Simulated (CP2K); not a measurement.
**C2H6O2Si (SMILES C[Si]1(O)CO1): PM3**

What is the vertical singlet–triplet gap of C2H6O2Si at PM3? 

Program for the calculation: CP2K 2026.2.

4 further runs of the same task are left out: 1 that didn't finish, 3 set aside as unsound or not needed.

## 1. Starting point

C2H6O2Si: 11 atoms, total charge 0, spin state singlet. As SMILES, `C[Si]1(O)CO1`. Geometry: relaxed at GFN2-xTB. This is one conformer, not always the lowest.

Bond lengths: C1–Si2 1.878 Å, Si2–O3 1.622 Å, Si2–C4 1.844 Å, Si2–O5 1.648 Å, C4–O5 1.488 Å, C1–H6 1.084 Å, C1–H7 1.085 Å, C1–H8 1.084 Å, O3–H9 0.955 Å, C4–H10 1.082 Å, C4–H11 1.080 Å. Some angles: C1–Si2–O3 109.1°, C1–Si2–C4 124.2°, C1–Si2–O5 121.7°, O3–Si2–C4 122.5°, O3–Si2–O5 117.4°, C4–Si2–O5 50.1°, Si2–C4–O5 58.1°, Si2–O5–C4 71.8°, Si2–C1–H6 111.2°, Si2–C1–H7 110.4°.

## 2. The energy at PM3

Contents of molecule.xyz:

```xyz
11

C     -1.599220    -0.603750     0.002860
Si     0.156850    -0.009270     0.302590
O      0.725220    -0.693170     1.659290
C      1.265530     0.656170    -1.012480
O      0.611130     1.543000    -0.012200
H     -1.965950    -0.270400    -0.961550
H     -2.264470    -0.218970     0.769260
H     -1.646900    -1.686180     0.034660
H      1.451810    -0.296420     2.136070
H      2.341390     0.691140    -0.907830
H      0.924630     0.887860    -2.010660
```

Contents of calc.inp:

```
&GLOBAL
    PROJECT_NAME calc
    RUN_TYPE ENERGY
    PRINT_LEVEL MEDIUM
&END GLOBAL
&FORCE_EVAL
    METHOD QUICKSTEP
    &DFT
        # Quickstep
        &QS
            METHOD PM3
            EPS_DEFAULT 1.0E-10
            &SE
                &COULOMB
                    CUTOFF [angstrom] 50
                    RC_RANGE [angstrom] 0
                &END COULOMB
                &EXCHANGE
                    CUTOFF [angstrom] 50
                    RC_RANGE [angstrom] 0
                &END EXCHANGE
            &END SE
        &END QS
        # isolated system
        &POISSON
            PERIODIC NONE
            POISSON_SOLVER ANALYTIC
        &END POISSON
        &SCF
            SCF_GUESS ATOMIC
            EPS_SCF 1.0E-06
            MAX_SCF 150
            ADDED_MOS 2
            &DIAGONALIZATION
                ALGORITHM STANDARD
            &END DIAGONALIZATION
            &MIXING
                METHOD DIRECT_P_MIXING
                ALPHA 0.4
            &END MIXING
        &END SCF
        &PRINT
            &MOMENTS
                PERIODIC F
                REFERENCE COM
                MAX_MOMENT 1
            &END MOMENTS
            &MO ON
                ENERGIES T
                OCCUPATION_NUMBERS T
                NDIGITS 6
                &EACH
                    QS_SCF 0
                &END EACH
                ADD_LAST NUMERIC
            &END MO
            &HIRSHFELD OFF
            &END HIRSHFELD
        &END PRINT
    &END DFT
    &SUBSYS
        &CELL
            ABC 14.6 13.2 14.1
            PERIODIC NONE
        &END CELL
        &TOPOLOGY
            COORD_FILE_NAME molecule.xyz
            COORD_FILE_FORMAT XYZ
            &CENTER_COORDINATES
            &END CENTER_COORDINATES
        &END TOPOLOGY
    &END SUBSYS
&END FORCE_EVAL
```

Started as:

```console
$ OMP_NUM_THREADS=1 cp2k.psmp -i calc.inp -o calc.out
```

The program printed:

```text
CP2K| version string:                                       CP2K version 2026.2
[...]
 GLOBAL| Method name                                                        CP2K
[...]
 GLOBAL| Run type                                                         ENERGY
[...]
                             - Atoms:                                         11
[...]
                             - Spherical basis functions:                     26
[...]
 Number of electrons:                                                         30
[...]
     1 P_Mix/Diag. 0.40E+00    0.0     0.84081339       -29.2374814903 -2.92E+01
[...]
    17 DIIS/Diag.  0.27E-06    0.0     0.00000038       -36.4113543287 -7.64E-12
  *** SCF run converged in    17 steps ***
  Core-core repulsion energy [eV]:                           2067.39167922559727
  Core Hamiltonian energy [eV]:                             -1584.83790515217720
  Two-electron integral energy [eV]:                        -2946.71422689764677
  Electronic energy [eV]:                                   -3058.19501860100036
  Total energy [eV]:                                         -990.80333937540354
  Atomic reference energy [eV]:                               985.61518749875142
  Heat of formation [kcal/mol]:                              -119.64163398987674
[...]
 SE_DIPOLE| Moment [Debye]          0.30850296       1.21058947      -0.01470416
 SE_DIPOLE| Derivative [a.u.]       0.00000000       0.00000000       0.00000000
 ENERGY| Total FORCE_EVAL ( QS ) energy [hartree]            -36.411354328702394
[...]
```

Run time: 0.88 s. Hardware: 1 thread of Intel Xeon 6975P-C (Granite Rapids), shared host; peak memory 0.19 GiB.

## 3. The triplet at the same level

molecule.xyz is that of step 2.

Contents of run.inp:

```
&GLOBAL
  PROJECT_NAME run
  RUN_TYPE ENERGY
  PRINT_LEVEL MEDIUM
&END
&FORCE_EVAL
  METHOD Quickstep
  &DFT
    CHARGE 0
    MULTIPLICITY 3
    UKS T
    &QS
      METHOD PM3
      EPS_DEFAULT 1.0E-10
      &SE
        &COULOMB
          CUTOFF [angstrom] 50
          RC_RANGE [angstrom] 0
        &END
        &EXCHANGE
          CUTOFF [angstrom] 50
          RC_RANGE [angstrom] 0
        &END
      &END
    &END
    &POISSON
      PERIODIC NONE
      POISSON_SOLVER ANALYTIC
    &END
    &SCF
      SCF_GUESS ATOMIC
      EPS_SCF 1.0E-06
      MAX_SCF 80
      ADDED_MOS 2
      &DIAGONALIZATION
        ALGORITHM STANDARD
      &END
      &MIXING
        METHOD DIRECT_P_MIXING
        ALPHA 0.4
      &END
    &END
    &PRINT
      &MOMENTS
        PERIODIC F
        REFERENCE COM
        MAX_MOMENT 1
      &END
      &MO ON
        ENERGIES T
        OCCUPATION_NUMBERS T
        NDIGITS 6
        &EACH
          QS_SCF 0
        &END
        ADD_LAST NUMERIC
      &END
      &HIRSHFELD OFF
      &END
    &END
  &END
  &SUBSYS
    &CELL
      ABC [angstrom] 14.6 13.2 14.1
      PERIODIC NONE
    &END
    &TOPOLOGY
      COORD_FILE_NAME molecule.xyz
      COORD_FILE_FORMAT XYZ
      &CENTER_COORDINATES
      &END
    &END
  &END
&END
```

Started as:

```console
$ OMP_NUM_THREADS=1 cp2k.psmp -i run.inp > run.out 2>&1
```

The program printed:

```text
CP2K| version string:                                       CP2K version 2026.2
[...]
 GLOBAL| Method name                                                        CP2K
[...]
 GLOBAL| Run type                                                         ENERGY
[...]
                             - Atoms:                                         11
[...]
                             - Spherical basis functions:                     26
[...]
 Number of electrons:                                                         16
[...]
     1 P_Mix/Diag. 0.40E+00    0.0     0.45585777       -29.2374814903 -2.92E+01
[...]
    22 DIIS/Diag.  0.16E-06    0.0     0.00000054       -36.3267650403 -1.41E-11
  *** SCF run converged in    22 steps ***
  Core-core repulsion energy [eV]:                           2067.39167922559727
  Core Hamiltonian energy [eV]:                             -1575.47285661528690
  Two-electron integral energy [eV]:                        -2960.84074077890091
  Electronic energy [eV]:                                   -3055.89322700473758
  Total energy [eV]:                                         -988.50154777914020
  Atomic reference energy [eV]:                               985.61518749875142
  Heat of formation [kcal/mol]:                               -66.56105457961945
[...]
 SE_DIPOLE| Moment [Debye]         -0.32946298      -0.29944677       0.02800777
 SE_DIPOLE| Derivative [a.u.]       0.00000000       0.00000000       0.00000000
 ENERGY| Total FORCE_EVAL ( QS ) energy [hartree]            -36.326765040322314
[...]
```

Wall time 0.88 s (1 thread of Intel Xeon 6975P-C (Granite Rapids), shared host); peak memory 0.19 GiB.

## 4. Summary of results

Level: PM3.

| quantity | value |
| --- | --- |
| singlet: total energy | -36.41135 Eh |
| singlet: dipole moment | 1.25 D |
| singlet: HOMO energy | -8.78 eV |
| singlet: LUMO energy | 0.47 eV |
| singlet: HOMO–LUMO gap | 9.25 eV |
| singlet: heat of formation | -119.6 kcal/mol |
| triplet: total energy | -36.32677 Eh |
| triplet: dipole moment | 0.45 D |
| triplet: HOMO energy (highest over α and β) | -6.23 eV |
| triplet: LUMO energy (lowest over α and β) | -1.87 eV |
| triplet: heat of formation | -66.6 kcal/mol |
| vertical energy of the triplet above the singlet | 2.302 eV |

**Reading.** At this shape the triplet lies 2.30 eV (53 kcal/mol) above the singlet.
